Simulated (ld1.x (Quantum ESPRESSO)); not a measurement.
**A TM potential for germanium, from input to tests**

Aim: build the potential from the settings below, then test how well it stands in for the atom: other configurations, scattering, ghost states and the plane-wave cutoff that it needs.

Program: ld1.x (Quantum ESPRESSO) 7.5. Reference atom: PBEsol, scalar-relativistic, spherical and spin-unpolarised. All values are calculated.

**1. Starting point**

Typed settings, in words:

* element: germanium (Ge, Z = 32)
* type: norm-conserving Troullier–Martins (Kleinman–Bylander form)
* frozen core: [Ar]
* valence charge: 14
* reference configuration: 3d10 4s2 4p2
* partial waves: 4p (bound): rc 1.75 bohr; 3d (bound): rc 1.35 bohr; 4s (bound): rc 1.40 bohr
* local potential: the s channel
* core correction: not asked for

An earlier all-electron run gives the scale for the radii.

All-electron outer shells of the reference configuration (PBEsol, scalar-relativistic, ld1.x):

| shell | level (eV) | outermost node (bohr) | outermost maximum (bohr) |
| --- | --- | --- | --- |
| 3s | -168.12 | 0.26 | 0.54 |
| 3p | -115.43 | 0.23 | 0.54 |
| 3d | -29.31 | – | 0.50 |
| 4s | -11.74 | 0.77 | 1.75 |
| 4p | -3.90 | 0.82 | 2.22 |

**2. The generation run**

Input file Ge.in:

```
 &input
   title='Ge', zed=32., rel=1, dft='PBESOL', iswitch=3,
   config='[Ar] 3d10 4s2 4p2',
   nld=3, rlderiv=1.90, eminld=-4.0, emaxld=5.0, deld=0.02
 /
 &inputp
   pseudotype=2, tm=.true., lloc=0,
   nlcc=.false.,
   file_pseudopw='Ge.UPF', file_wfcaegen='ae.wfc', file_wfcncgen='nc.wfc', file_beta='beta', file_chi='chi'
 /
3
4P  2  1   2.00   0.00  1.75  1.75  0.0
3D  3  2  10.00   0.00  1.35  1.35  0.0
4S  1  0   2.00   0.00  1.40  1.40  0.0
 &test
   configts(1)='3d10 4s2 4p2'
 /
```

Command:

```bash
ld1.x < Ge.in > Ge.out
```

What the program wrote to Ge.out (without the banner and most projector matrices):

```text
     Program LD1 v.7.5
     --------------------------- All-electron run ----------------------------

     Ge
     scalar relativistic calculation

     atomic number is 32.00
     dft =PBESOL   lsd =0 sic =0 latt =0  beta=0.20 tr2=1.0E-14
     Exchange-correlation= PBESOL
                           (   1   4  10   8   0   0   0)
     mesh =1207 r(mesh) = 100.41023 a.u. xmin = -7.00 dx = 0.01250
     1 Ry =  13.60569312 eV, c = 137.03599908

     n l     nl                  e(Ry)          e(Ha)          e(eV)
     1 0     1S 1( 2.00)      -804.9585      -402.4792    -10952.0180
     2 0     2S 1( 2.00)      -100.7399       -50.3699     -1370.6359
     2 1     2P 1( 6.00)       -88.0571       -44.0285     -1198.0777
     3 0     3S 1( 2.00)       -12.3563        -6.1782      -168.1161
     3 1     3P 1( 6.00)        -8.4836        -4.2418      -115.4256
     3 2     3D 1(10.00)        -2.1544        -1.0772       -29.3123
     4 0     4S 1( 2.00)        -0.8631        -0.4316       -11.7433
     4 1     4P 1( 2.00)        -0.2864        -0.1432        -3.8968

     final scf error:  9.8E-15 reached in  36 iterations

     Etot =   -4194.589934 Ry,   -2097.294967 Ha,  -57070.303424 eV

     Ekin =    4270.140783 Ry,    2135.070392 Ha,   58098.225088 eV
     Encl =  -10112.824798 Ry,   -5056.412399 Ha, -137591.990814 eV
     Eh   =    1803.960466 Ry,     901.980233 Ha,   24544.132508 eV
     Exc  =    -155.866385 Ry,     -77.933193 Ha,   -2120.670205 eV

     normalization and overlap integrals

     s(1S/1S) =  1.000000  <r> =   0.0470  <r2> =    0.0030  r(max) =   0.0309
     s(2S/2S) =  1.000000  <r> =   0.2102  <r2> =    0.0521  r(max) =   0.1754
     s(2P/2P) =  1.000000  <r> =   0.1838  <r2> =    0.0414  r(max) =   0.1418
     s(3S/3S) =  1.000000  <r> =   0.6247  <r2> =    0.4503  r(max) =   0.5402
     s(3P/3P) =  1.000000  <r> =   0.6474  <r2> =    0.4936  r(max) =   0.5402
     s(3D/3D) =  1.000000  <r> =   0.7368  <r2> =    0.6976  r(max) =   0.5012
     s(4S/4S) =  1.000000  <r> =   2.1153  <r2> =    5.1783  r(max) =   1.7494
     s(4P/4P) =  1.000000  <r> =   2.8834  <r2> =    9.9356  r(max) =   2.2184

     ------------------------ End of All-electron run ------------------------

     --------------------- Generating NC pseudopotential ---------------------

      Generating local pot.: lloc=0, matching radius rcloc =   1.4000

      Wfc   4P  rcut= 1.749  Using Troullier-Martins method

      Wfc   3D  rcut= 1.362  Using Troullier-Martins method

     ------------------- End of pseudopotential generation -------------------

     [... the all-electron block is printed once more ...]


     Computing logarithmic derivative in   1.89749
     Message from routine run_pseudo:
     Warning: convergence not achieved
     Computing logarithmic derivative in   1.89749
     Computing the partial wave expansion
       no projector for channel:   0
     R is outside the sphere for l=    1 j= 0.00
     R is outside the sphere for l=    2 j= 0.00

     ---------------------- Testing the pseudopotential ----------------------

     Ge
     scalar relativistic calculation

     atomic number is 32.00   valence charge is 14.00
     dft =PBESOL   lsd =0 sic =0 latt =0  beta=0.20 tr2=1.0E-14
     mesh =1207 r(mesh) = 100.41023 xmin = -7.00 dx = 0.01250

     n l     nl             e AE (Ry)        e PS (Ry)    De AE-PS (Ry)
     3 2     3D   1(10.00)       -2.15441       -2.15442        0.00001
     1 0     4S   1( 2.00)       -0.86312       -0.86312       -0.00000
     2 1     4P   1( 2.00)       -0.28641       -0.28641       -0.00000

     eps = 7.4E-13  iter =201

     Etot =   -4194.589934 Ry,   -2097.294967 Ha,  -57070.303424 eV
     Etotps =  -177.011594 Ry,     -88.505797 Ha,   -2408.365430 eV

     Ekin =     208.153318 Ry,     104.076659 Ha,    2832.070162 eV
     Encl =    -286.160816 Ry,    -143.080408 Ha,   -3893.416253 eV
     Ehrt =     159.840625 Ry,      79.920312 Ha,    2174.742490 eV
     Ecxc =     -21.752321 Ry,     -10.876161 Ha,    -295.955405 eV
     Epseu=    -237.092399 Ry,    -118.546200 Ha,   -3225.806424 eV

     ---------------------- End of pseudopotential test ----------------------
```

It took 2.8 s on 1 thread of Neoverse-V2, shared host. (Generation and the later configuration tests together.)

Partial waves on a coarse radial grid (AE all-electron, PS pseudo):

| r (bohr) | 4p AE | 4p PS |
| --- | --- | --- |
| 0.088 | 0.1419 | 0.0022 |
| 0.175 | 0.0877 | 0.0085 |
| 0.262 | -0.0673 | 0.0191 |
| 0.350 | -0.1912 | 0.0339 |
| 0.438 | -0.2450 | 0.0529 |
| 0.525 | -0.2376 | 0.0756 |
| 0.612 | -0.1892 | 0.1020 |
| 0.700 | -0.1164 | 0.1323 |
| 0.788 | -0.0326 | 0.1661 |
| 0.875 | 0.0527 | 0.2025 |
| 0.962 | 0.1355 | 0.2417 |
| 1.050 | 0.2137 | 0.2835 |
| 1.138 | 0.2846 | 0.3268 |
| 1.225 | 0.3471 | 0.3702 |
| 1.312 | 0.4020 | 0.4129 |
| 1.400 | 0.4499 | 0.4540 |
| 1.487 | 0.4902 | 0.4914 |
| 1.575 | 0.5243 | 0.5245 |
| 1.662 | 0.5521 | 0.5522 |
| 1.750 | 0.5747 | 0.5747 |
| 1.838 | 0.5922 | 0.5922 |
| 1.925 | 0.6050 | 0.6050 |
| 2.012 | 0.6140 | 0.6140 |
| 2.100 | 0.6193 | 0.6193 |
| 2.188 | 0.6216 | 0.6216 |
| 2.275 | 0.6211 | 0.6211 |

**3. Configuration tests**

Input file Ge.test.in:

```
 &input
   title='Ge', zed=32., rel=1, dft='PBESOL', iswitch=2,
   config='[Ar] 3d10 4s2 4p2'
 /
 &test
   file_pseudo='Ge.UPF', nconf=8,
   configts(1)='3d10 4s2 4p2',
   configts(2)='3d10 4s2 4p1',
   configts(3)='3d10 4s2 4p0',
   configts(4)='3d10 4s1 4p0',
   configts(5)='3d10 4s1 4p3',
   configts(6)='3d10 4s1 4p2',
   configts(7)='3d10 4s0 4p0',
   configts(8)='3d9 4s2 4p2'
 /
```

Command:

```bash
ld1.x < Ge.test.in > Ge.test.out
```

Ge.test.out, the pseudopotential blocks, each with the warnings that came before it:

```text
     Warning: convergence not achieved
     ---------------------- Testing the pseudopotential ----------------------

     Ge
     scalar relativistic calculation

     atomic number is 32.00   valence charge is 14.00
     dft =PBESOL   lsd =0 sic =0 latt =0  beta=0.20 tr2=1.0E-14
     mesh =1207 r(mesh) = 100.41023 xmin = -7.00 dx = 0.01250

     n l     nl             e AE (Ry)        e PS (Ry)    De AE-PS (Ry)
     3 2     3D   1(10.00)       -2.15441       -2.15442        0.00001
     1 0     4S   1( 2.00)       -0.86312       -0.86312       -0.00000
     2 1     4P   1( 2.00)       -0.28641       -0.28641       -0.00000

     eps = 5.2E-13  iter =201

     Etot =   -4194.589934 Ry,   -2097.294967 Ha,  -57070.303424 eV
     Etotps =  -177.011594 Ry,     -88.505797 Ha,   -2408.365430 eV

     Ekin =     208.153318 Ry,     104.076659 Ha,    2832.070162 eV
     Encl =    -286.160816 Ry,    -143.080408 Ha,   -3893.416253 eV
     Ehrt =     159.840625 Ry,      79.920312 Ha,    2174.742490 eV
     Ecxc =     -21.752321 Ry,     -10.876161 Ha,    -295.955405 eV
     Epseu=    -237.092399 Ry,    -118.546200 Ha,   -3225.806424 eV

     ---------------------- End of pseudopotential test ----------------------

     Warning: convergence not achieved
     ---------------------- Testing the pseudopotential ----------------------

     Ge
     scalar relativistic calculation

     atomic number is 32.00   valence charge is 14.00
     dft =PBESOL   lsd =0 sic =0 latt =0  beta=0.20 tr2=1.0E-14
     mesh =1207 r(mesh) = 100.41023 xmin = -7.00 dx = 0.01250

     n l     nl             e AE (Ry)        e PS (Ry)    De AE-PS (Ry)
     3 2     3D   1(10.00)       -2.81776       -2.81386       -0.00390
     1 0     4S   1( 2.00)       -1.46208       -1.46206       -0.00003
     2 1     4P   1( 1.00)       -0.82733       -0.82741        0.00008

     eps = 4.5E-13  iter =201

     Etot =   -4194.042153 Ry,   -2097.021076 Ha,  -57062.850477 eV
     Etotps =  -176.463705 Ry,     -88.231852 Ha,   -2400.911016 eV
     dEtot_ae =       0.547781 Ry
     dEtot_ps =       0.547889 Ry,   Delta E=      -0.000108 Ry

     Ekin =     207.911376 Ry,     103.955688 Ha,    2828.778379 eV
     Encl =    -276.845793 Ry,    -138.422896 Ha,   -3766.678897 eV
     Ehrt =     151.109225 Ry,      75.554612 Ha,    2055.945743 eV
     Ecxc =     -21.320483 Ry,     -10.660241 Ha,    -290.079948 eV
     Epseu=    -237.318030 Ry,    -118.659015 Ha,   -3228.876292 eV

     ---------------------- End of pseudopotential test ----------------------

     Warning: convergence not achieved
     ---------------------- Testing the pseudopotential ----------------------

     Ge
     scalar relativistic calculation

     atomic number is 32.00   valence charge is 14.00
     dft =PBESOL   lsd =0 sic =0 latt =0  beta=0.20 tr2=1.0E-14
     mesh =1207 r(mesh) = 100.41023 xmin = -7.00 dx = 0.01250

     n l     nl             e AE (Ry)        e PS (Ry)    De AE-PS (Ry)
     3 2     3D   1(10.00)       -3.61817       -3.60662       -0.01155  !
     1 0     4S   1( 2.00)       -2.15220       -2.15179       -0.00041
     2 1     4P   1( 0.00)       -1.45534       -1.45520       -0.00014

     eps = 2.7E-12  iter =201

     Etot =   -4192.906700 Ry,   -2096.453350 Ha,  -57047.401848 eV
     Etotps =  -175.328053 Ry,     -87.664027 Ha,   -2385.459691 eV
     dEtot_ae =       1.683235 Ry
     dEtot_ps =       1.683541 Ry,   Delta E=      -0.000306 Ry

     Ekin =     207.608545 Ry,     103.804273 Ha,    2824.658155 eV
     Encl =    -265.610080 Ry,    -132.805040 Ha,   -3613.809235 eV
     Ehrt =     141.334988 Ry,      70.667494 Ha,    1922.960472 eV
     Ecxc =     -20.823545 Ry,     -10.411772 Ha,    -283.318758 eV
     Epseu=    -237.837962 Ry,    -118.918981 Ha,   -3235.950325 eV

     ---------------------- End of pseudopotential test ----------------------

     Warning: convergence not achieved
     ---------------------- Testing the pseudopotential ----------------------

     Ge
     scalar relativistic calculation

     atomic number is 32.00   valence charge is 14.00
     dft =PBESOL   lsd =0 sic =0 latt =0  beta=0.20 tr2=1.0E-14
     mesh =1207 r(mesh) = 100.41023 xmin = -7.00 dx = 0.01250

     n l     nl             e AE (Ry)        e PS (Ry)    De AE-PS (Ry)
     3 2     3D   1(10.00)       -4.63902       -4.62429       -0.01473  !
     1 0     4S   1( 1.00)       -2.96839       -2.96606       -0.00233
     2 1     4P   1( 0.00)       -2.20180       -2.19921       -0.00259

     eps = 5.7E-13  iter =201

     Etot =   -4190.349829 Ry,   -2095.174914 Ha,  -57012.613850 eV
     Etotps =  -172.772047 Ry,     -86.386023 Ha,   -2350.683452 eV
     dEtot_ae =       4.240105 Ry
     dEtot_ps =       4.239547 Ry,   Delta E=       0.000558 Ry

     Ekin =     208.354404 Ry,     104.177202 Ha,    2834.806086 eV
     Encl =    -251.290804 Ry,    -125.645402 Ha,   -3418.985567 eV
     Ehrt =     129.730569 Ry,      64.865285 Ha,    1765.074317 eV
     Ecxc =     -20.186020 Ry,     -10.093010 Ha,    -274.644796 eV
     Epseu=    -239.380196 Ry,    -119.690098 Ha,   -3256.933490 eV

     ---------------------- End of pseudopotential test ----------------------

     Warning: convergence not achieved
     ---------------------- Testing the pseudopotential ----------------------

     Ge
     scalar relativistic calculation

     atomic number is 32.00   valence charge is 14.00
     dft =PBESOL   lsd =0 sic =0 latt =0  beta=0.20 tr2=1.0E-14
     mesh =1207 r(mesh) = 100.41023 xmin = -7.00 dx = 0.01250

     n l     nl             e AE (Ry)        e PS (Ry)    De AE-PS (Ry)
     3 2     3D   1(10.00)       -2.28231       -2.28653        0.00423
     1 0     4S   1( 1.00)       -0.93340       -0.93336       -0.00003
     2 1     4P   1( 3.00)       -0.33722       -0.33718       -0.00005

     eps = 5.3E-12  iter =201

     Etot =   -4194.003346 Ry,   -2097.001673 Ha,  -57062.322480 eV
     Etotps =  -176.424960 Ry,     -88.212480 Ha,   -2400.383871 eV
     dEtot_ae =       0.586589 Ry
     dEtot_ps =       0.586634 Ry,   Delta E=      -0.000045 Ry

     Ekin =     209.008018 Ry,     104.504009 Ha,    2843.698952 eV
     Encl =    -284.340770 Ry,    -142.170385 Ha,   -3868.653262 eV
     Ehrt =     158.249787 Ry,      79.124893 Ha,    2153.098035 eV
     Ecxc =     -21.642543 Ry,     -10.821271 Ha,    -294.461795 eV
     Epseu=    -237.699452 Ry,    -118.849726 Ha,   -3234.065801 eV

     ---------------------- End of pseudopotential test ----------------------

     Warning: convergence not achieved
     ---------------------- Testing the pseudopotential ----------------------

     Ge
     scalar relativistic calculation

     atomic number is 32.00   valence charge is 14.00
     dft =PBESOL   lsd =0 sic =0 latt =0  beta=0.20 tr2=1.0E-14
     mesh =1207 r(mesh) = 100.41023 xmin = -7.00 dx = 0.01250

     n l     nl             e AE (Ry)        e PS (Ry)    De AE-PS (Ry)
     3 2     3D   1(10.00)       -2.94488       -2.94616        0.00128
     1 0     4S   1( 1.00)       -1.53371       -1.53368       -0.00003
     2 1     4P   1( 2.00)       -0.88531       -0.88529       -0.00002

     eps = 5.3E-12  iter =201

     Etot =   -4193.400542 Ry,   -2096.700271 Ha,  -57054.120921 eV
     Etotps =  -175.822125 Ry,     -87.911062 Ha,   -2392.181876 eV
     dEtot_ae =       1.189392 Ry
     dEtot_ps =       1.189469 Ry,   Delta E=      -0.000077 Ry

     Ekin =     208.822451 Ry,     104.411225 Ha,    2841.174183 eV
     Encl =    -275.040437 Ry,    -137.520218 Ha,   -3742.115781 eV
     Ehrt =     149.552053 Ry,      74.776026 Ha,    2034.759334 eV
     Ecxc =     -21.201524 Ry,     -10.600762 Ha,    -288.461431 eV
     Epseu=    -237.954667 Ry,    -118.977334 Ha,   -3237.538182 eV

     ---------------------- End of pseudopotential test ----------------------

     Warning: n=3, l=2 expected 0 nodes, found 1
     ---------------------- Testing the pseudopotential ----------------------

     Ge
     scalar relativistic calculation

     atomic number is 32.00   valence charge is 14.00
     dft =PBESOL   lsd =0 sic =0 latt =0  beta=0.20 tr2=1.0E-14
     mesh =1207 r(mesh) = 100.41023 xmin = -7.00 dx = 0.01250

     n l     nl             e AE (Ry)        e PS (Ry)    De AE-PS (Ry)
     3 2     3D   1(10.00)       -5.73302       -5.71790       -0.01512  !
     1 0     4S   1( 0.00)       -3.81896       -3.80907       -0.00989  !
     2 1     4P   1( 0.00)       -2.98353       -2.97108       -0.01245  !

     eps = 4.4E-16  iter =  9

     Etot =   -4186.958992 Ry,   -2093.479496 Ha,  -56966.479167 eV
     Etotps =  -169.386389 Ry,     -84.693194 Ha,   -2304.619224 eV
     dEtot_ae =       7.630942 Ry
     dEtot_ps =       7.625205 Ry,   Delta E=       0.005737 Ry

     Ekin =     209.376482 Ry,     104.688241 Ha,    2848.712155 eV
     Encl =    -235.963972 Ry,    -117.981986 Ha,   -3210.453393 eV
     Ehrt =     118.182163 Ry,      59.091081 Ha,    1607.950238 eV
     Ecxc =     -19.583940 Ry,      -9.791970 Ha,    -266.453075 eV
     Epseu=    -241.397121 Ry,    -120.698560 Ha,   -3284.375148 eV

     ---------------------- End of pseudopotential test ----------------------

     Warning: convergence not achieved
     ---------------------- Testing the pseudopotential ----------------------

     Ge
     scalar relativistic calculation

     atomic number is 32.00   valence charge is 14.00
     dft =PBESOL   lsd =0 sic =0 latt =0  beta=0.20 tr2=1.0E-14
     mesh =1207 r(mesh) = 100.41023 xmin = -7.00 dx = 0.01250

     n l     nl             e AE (Ry)        e PS (Ry)    De AE-PS (Ry)
     3 2     3D   1( 9.00)       -3.58068       -3.64442        0.06375  !
     1 0     4S   1( 2.00)       -1.67270       -1.67521        0.00251
     2 1     4P   1( 2.00)       -0.96977       -0.96358       -0.00620  !

     eps = 3.7E-12  iter =201

     Etot =   -4191.746174 Ry,   -2095.873087 Ha,  -57031.612090 eV
     Etotps =  -174.134045 Ry,     -87.067022 Ha,   -2369.214372 eV
     dEtot_ae =       2.843761 Ry
     dEtot_ps =       2.877550 Ry,   Delta E=      -0.033789 Ry

     Ekin =     195.697852 Ry,      97.848926 Ha,    2662.604920 eV
     Encl =    -270.514226 Ry,    -135.257113 Ha,   -3680.533546 eV
     Ehrt =     142.237814 Ry,      71.118907 Ha,    1935.244044 eV
     Ecxc =     -20.182638 Ry,     -10.091319 Ha,    -274.598784 eV
     Epseu=    -221.372846 Ry,    -110.686423 Ha,   -3011.931006 eV

     ---------------------- End of pseudopotential test ----------------------
```

Excitation and ionisation energies from 3d10 4s2 4p2, with the error of the potential. A star marks tests that logged a warning.

```tsv
valence configuration	charge	ΔE all-electron (eV)	error AE − PS (meV)
3d10 4s2 4p1 *	+1	7.453	-1.5
3d10 4s2 4p0 *	+2	22.902	-4.2
3d10 4s1 4p0 *	+3	57.690	+7.6
3d10 4s1 4p3 *	0	7.981	-0.6
3d10 4s1 4p2 *	+1	16.183	-1.0
3d10 4s0 4p0 *	+4	103.824	+78
3d9 4s2 4p2 *	+1	38.691	-460
```

**4. Scattering by logarithmic derivatives**

Taken from the files of the generation run. The phase is arctan(r·u′/u) with u = r·R, unwrapped, with energies in Ry. A pole is an energy at which the radial function vanishes at the test radius. The pseudo phase is shifted by a multiple of π to meet the all-electron one at the reference energy. Levels narrower than the energy grid can be missing from the poles. The last column is the largest difference on the grid between −1 and +1 Ry.

```tsv
channel	radius (bohr)	reference (Ry)	poles AE	poles PS	window around the reference with phases within 0.05 rad (Ry)	largest difference near zero (rad)
s	1.90	-0.86	2.82	2.50	below 3.9	0.009
p	1.90	-0.29	4.46	4.77	the whole range	0.003
d	1.90	-2.15	-2.00	-2.00	below 0.2	0.094
```

Phases (rad) along the scan:

| E (Ry) | d AE | d PS | p AE | p PS |
| --- | --- | --- | --- | --- |
| -4.00 | 1.296 | 1.301 | 1.271 | 1.269 |
| -3.52 | 1.268 | 1.274 | 1.246 | 1.244 |
| -3.04 | 1.218 | 1.227 | 1.214 | 1.213 |
| -2.56 | 1.054 | 1.068 | 1.172 | 1.171 |
| -2.08 | -1.456 | -1.455 | 1.115 | 1.115 |
| -1.60 | -1.767 | -1.757 | 1.034 | 1.034 |
| -1.12 | -1.843 | -1.827 | 0.907 | 0.907 |
| -0.64 | -1.898 | -1.873 | 0.693 | 0.693 |
| -0.16 | -1.955 | -1.918 | 0.307 | 0.307 |
| 0.32 | -2.026 | -1.968 | -0.272 | -0.271 |
| 0.80 | -2.124 | -2.030 | -0.781 | -0.777 |
| 1.28 | -2.276 | -2.113 | -1.080 | -1.075 |
| 1.76 | -2.532 | -2.231 | -1.249 | -1.243 |
| 2.24 | -2.973 | -2.410 | -1.355 | -1.347 |
| 2.72 | -3.547 | -2.691 | -1.426 | -1.417 |
| 3.20 | -3.986 | -3.103 | -1.478 | -1.468 |
| 3.68 | -4.242 | -3.561 | -1.519 | -1.507 |
| 4.16 | -4.392 | -3.916 | -1.553 | -1.538 |
| 4.64 | -4.488 | -4.146 | -1.581 | -1.564 |

**5. Plane-wave convergence, by spherical Bessel functions**

A separate test, outside the generator: the pseudo-atom's Hamiltonian at the reference potential is diagonalised in spherical Bessel functions j_l(qr) that vanish at 20 bohr, with q² up to the cutoff.

All-electron valence levels (Ry): 4p -0.2864, 3d -2.1544, 4s -0.8631. The lowest levels of each channel (Ry) by cutoff; the last column sums, over occupied levels, occupation times the distance from the level at 400 Ry. A positive value at high cutoff is not a bound level.

| cutoff (Ry) | p #1 | d #1 | s #1 | f #1 | Σ f·Δε (mRy) |
| --- | --- | --- | --- | --- | --- |
| 8 | -0.2776 | 0.0555 | -0.8158 | 0.1088 | 22211.4 |
| 18 | -0.2859 | 0.0554 | -0.8458 | 0.1088 | 22133.9 |
| 35 | -0.2863 | 0.0552 | -0.8593 | 0.1088 | 22104.3 |
| 55 | -0.2864 | 0.0288 | -0.8614 | 0.1088 | 21835.7 |
| 90 | -0.2864 | -1.8220 | -0.8629 | 0.1088 | 3325.0 |
| 140 | -0.2864 | -2.1499 | -0.8631 | 0.1088 | 45.0 |
| 180 | -0.2864 | -2.1536 | -0.8631 | 0.1088 | 7.7 |
| 230 | -0.2864 | -2.1540 | -0.8631 | 0.1088 | 4.4 |
| 300 | -0.2864 | -2.1544 | -0.8631 | 0.1088 | 0.3 |
| 400 | -0.2864 | -2.1544 | -0.8631 | 0.1088 | 0.0 |

The sum stays within 10 mRy from 180 Ry and within 1 mRy from 300 Ry. The sum leaves out empty levels, which can need more. Ghost test: no level below the all-electron spectrum of its channel (p, d, s, f tested).

**6. Summary of results**

| quantity | value |
| --- | --- |
| cutoffs for 10 and 1 mRy, occupied levels | 180 Ry and 300 Ry |
| bound ghosts | none found |
| largest test error (AE − PS) | -460 meV, for 3d9 4s2 4p2 (one of 8 tests with a warning) |
| largest phase difference near zero energy, channels read | 0.094 rad |

The worst unpolarised test, 3d9 4s2 4p2, is off by 460 meV on 38.7 eV; by total energies transferability rates as poor. The potential is very hard: the looser tolerance needs 180 Ry. The slowest occupied level is 3d: taken alone it needs 160 Ry to come within 1 mRy, against 70 Ry for 4s. No bound ghost shows below the valence levels. Of the channels read, d scatters worst near zero energy, by up to 0.09 rad. These are tests on the free atom; a crystal test is still owed.
